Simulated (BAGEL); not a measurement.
# ZnNH2Cl (SMILES [NH2][Zn][Cl]): RI-MP2/cc-pVDZ (density fitting with qzvpp-jkfit)

Aim: the energy change on altering one bond length of ZnNH2Cl at RI-MP2/cc-pVDZ (density fitting with qzvpp-jkfit), from 2 runs. 

The calculation is run with BAGEL 1.2.2.

2 further runs of the same task are left out: 2 set aside as unsound or not needed. Runs told in other sessions of the task aren't counted.

## 1. The structure to begin with

ZnNH2Cl has 5 atoms, charge 0, and is taken as a singlet. SMILES: `[NH2][Zn][Cl]`. The coordinates come from a PBE0-D4/def2-TZVP relaxation.

Bond lengths: N1–Zn2 1.813 Å, Zn2–Cl3 2.093 Å, N1–H4 1.011 Å, N1–H5 1.011 Å. Angles: N1–Zn2–Cl3 175.4°, Zn2–N1–H4 115.8°, Zn2–N1–H5 115.8°, H4–N1–H5 107.8°.

## 2. The energy at RI-MP2/cc-pVDZ (density fitting with qzvpp-jkfit)

mp2.json reads:

```json
{ "bagel": [

{
  "title": "molecule",
  "basis": "cc-pvdz.json",
  "df_basis": "qzvpp-jkfit",
  "angstrom": true,
  "geometry": [
    { "atom": "N", "xyz": [      -0.451600,       0.758700,      -0.381600 ] },
    { "atom": "Zn", "xyz": [       0.607000,      -0.573400,       0.244100 ] },
    { "atom": "Cl", "xyz": [       1.962100,      -2.022300,       0.911400 ] },
    { "atom": "H", "xyz": [      -1.081100,       0.504400,      -1.130800 ] },
    { "atom": "H", "xyz": [      -0.986600,       1.258800,       0.315400 ] }
  ]
},

{ "title": "hf" },

{ "title": "mp2", "ncore": 11 }

]}
```

The basis set cc-pVDZ is read from a file made from the Basis Set Exchange's data (not shown).

On the command line:

```bash
BAGEL_NUM_THREADS=1 BAGEL mp2.json > mp2.out
```

Log:

```text
* using 1 threads per process

  ===============================================================
  ===============================================================

  *** Geometry ***

  { "atom" : "N", "xyz" : [     -0.853400,      1.433735,     -0.721119 ] },
  { "atom" : "Zn", "xyz" : [      1.147064,     -1.083569,      0.461282 ] },
  { "atom" : "Cl", "xyz" : [      3.707832,     -3.821593,      1.722296 ] },
  { "atom" : "H", "xyz" : [     -2.042983,      0.953178,     -2.136902 ] },
  { "atom" : "H", "xyz" : [     -1.864404,      2.378787,      0.596020 ] },

  Number of auxiliary basis functions:      505

  Since a DF basis is specified, we compute 2- and 3-index integrals:
    o Being stored without compression. Storage requirement is 0.029 GB

  Number of basis functions:       85
  Number of electrons      :       56

    * METHOD: MOLECULE                             0.23

  *** RHF ***

  === Nuclear Repulsion ===
   231.1366816905

      * DIIS with orbital gradients will be used.

  === RHF iteration (cc-pvdz.json) ===
      0      -2292.82379921          0.01865074           0.07
      1      -2292.94168792          0.01481127           0.06
      2      -2293.02959840          0.00190517           0.07
      3      -2293.03080761          0.00107767           0.07
      4      -2293.03120844          0.00016839           0.07
      5      -2293.03123105          0.00004478           0.06
      6      -2293.03123329          0.00001551           0.07
      7      -2293.03123364          0.00000464           0.06
      8      -2293.03123366          0.00000195           0.07
      9      -2293.03123366          0.00000062           0.07
     10      -2293.03123366          0.00000036           0.06
     11      -2293.03123366          0.00000017           0.06
     12      -2293.03123366          0.00000005           0.07
     13      -2293.03123366          0.00000002           0.07
     14      -2293.03123366          0.00000001           0.06
    * SCF iteration converged.

    * Permanent dipole moment:
           (    0.950691,    -0.380264,     0.136299) a.u.

    * METHOD: HF                                   1.22

  *** RHF ***

  === Nuclear Repulsion ===
   231.1366816905

      * DIIS with orbital gradients will be used.

  === RHF iteration (cc-pvdz.json) ===
      0      -2293.03123366          0.00000001           0.06
    * SCF iteration converged.

    * Permanent dipole moment:
           (    0.950691,    -0.380263,     0.136299) a.u.

  === DF-MP2 calculation ===

    * freezing 11 orbitals
    * 3-index integral transformation done
    * assembly done

      MP2 correlation energy:   -0.9479544967      0.04

      MP2 total energy:       -2293.9791881587

    * METHOD: MP2                                  0.18

  ===============================================================
```

It took 1.9 s on 1 thread of Intel Xeon 6975P-C (Granite Rapids), shared host; peak memory 0.12 GiB.

## 3. The distorted shape, same level

calc.json reads:

```json
{ "bagel" : [

{
  "title" : "molecule",
  "basis" : "cc-pvdz.json",
  "df_basis" : "qzvpp-jkfit",
  "angstrom" : true,
  "geometry" : [
    { "atom" : "N", "xyz" : [      -0.654853,       0.976023,      -0.481689 ] },
    { "atom" : "Zn", "xyz" : [       0.403747,      -0.356077,       0.144011 ] },
    { "atom" : "Cl", "xyz" : [       1.962100,      -2.022300,       0.911400 ] },
    { "atom" : "H", "xyz" : [      -1.284353,       0.721723,      -1.230889 ] },
    { "atom" : "H", "xyz" : [      -1.189853,       1.476123,       0.215311 ] }
  ]
},

{ "title" : "hf" },

{ "title" : "mp2", "ncore" : 11 }

]}
```

The basis set cc-pVDZ is read from a file made from the Basis Set Exchange's data (not shown).

On the command line:

```bash
BAGEL_NUM_THREADS=1 BAGEL calc.json > calc.out
```

Log:

```text
* using 1 threads per process

  ===============================================================
  ===============================================================

  *** Geometry ***

  { "atom" : "N", "xyz" : [     -1.237493,      1.844416,     -0.910260 ] },
  { "atom" : "Zn", "xyz" : [      0.762971,     -0.672888,      0.272141 ] },
  { "atom" : "Cl", "xyz" : [      3.707832,     -3.821593,      1.722296 ] },
  { "atom" : "H", "xyz" : [     -2.427075,      1.363859,     -2.326043 ] },
  { "atom" : "H", "xyz" : [     -2.248496,      2.789468,      0.406879 ] },

  Number of auxiliary basis functions:      505

  Since a DF basis is specified, we compute 2- and 3-index integrals:
    o Being stored without compression. Storage requirement is 0.029 GB

  Number of basis functions:       85
  Number of electrons      :       56

    * METHOD: MOLECULE                             0.24

  *** RHF ***

  === Nuclear Repulsion ===
   212.8565882550

      * DIIS with orbital gradients will be used.

  === RHF iteration (cc-pvdz.json) ===
      0      -2292.80541253          0.01854448           0.07
      1      -2292.92793307          0.01466292           0.07
      2      -2293.01635627          0.00179153           0.07
      3      -2293.01752874          0.00104299           0.07
      4      -2293.01789714          0.00016694           0.07
      5      -2293.01792027          0.00004912           0.07
      6      -2293.01792284          0.00001703           0.07
      7      -2293.01792330          0.00000560           0.07
      8      -2293.01792333          0.00000202           0.07
      9      -2293.01792333          0.00000078           0.07
     10      -2293.01792333          0.00000043           0.07
     11      -2293.01792333          0.00000023           0.07
     12      -2293.01792333          0.00000006           0.07
     13      -2293.01792333          0.00000002           0.07
     14      -2293.01792333          0.00000001           0.07
     15      -2293.01792333          0.00000001           0.07
    * SCF iteration converged.

    * Permanent dipole moment:
           (    1.326380,    -0.788672,     0.324805) a.u.

    * METHOD: HF                                   1.33

  *** RHF ***

  === Nuclear Repulsion ===
   212.8565882550

      * DIIS with orbital gradients will be used.

  === RHF iteration (cc-pvdz.json) ===
      0      -2293.01792333          0.00000000           0.07
    * SCF iteration converged.

    * Permanent dipole moment:
           (    1.326380,    -0.788672,     0.324805) a.u.

  === DF-MP2 calculation ===

    * freezing 11 orbitals
    * 3-index integral transformation done
    * assembly done

      MP2 correlation energy:   -0.9408696056      0.04

      MP2 total energy:       -2293.9587929402

    * METHOD: MP2                                  0.19

  ===============================================================
```

Run time: 2.1 s. Hardware: 1 thread of Intel Xeon 6975P-C (Granite Rapids), shared host; peak memory 0.12 GiB.

## 4. What came out

Level: RI-MP2/cc-pVDZ (density fitting with qzvpp-jkfit), 11 core orbitals frozen.

| quantity | value |
| --- | --- |
| first shape: total energy | -2293.97919 Eh |
| first shape: correlation energy (11 core orbitals frozen) | -948.0 mEh |
| distorted shape: total energy | -2293.95879 Eh |
| distorted shape: correlation energy (11 core orbitals frozen) | -940.9 mEh |
| energy change with the Zn2–Cl3 bond stretched from 2.093 to 2.407 Å | 0.555 eV |

What this shows: With the Zn2–Cl3 bond stretched from 2.093 to 2.407 Å the energy rises by 0.55 eV (12.8 kcal/mol). The first shape isn't relaxed at this level, so the change isn't measured from a minimum.
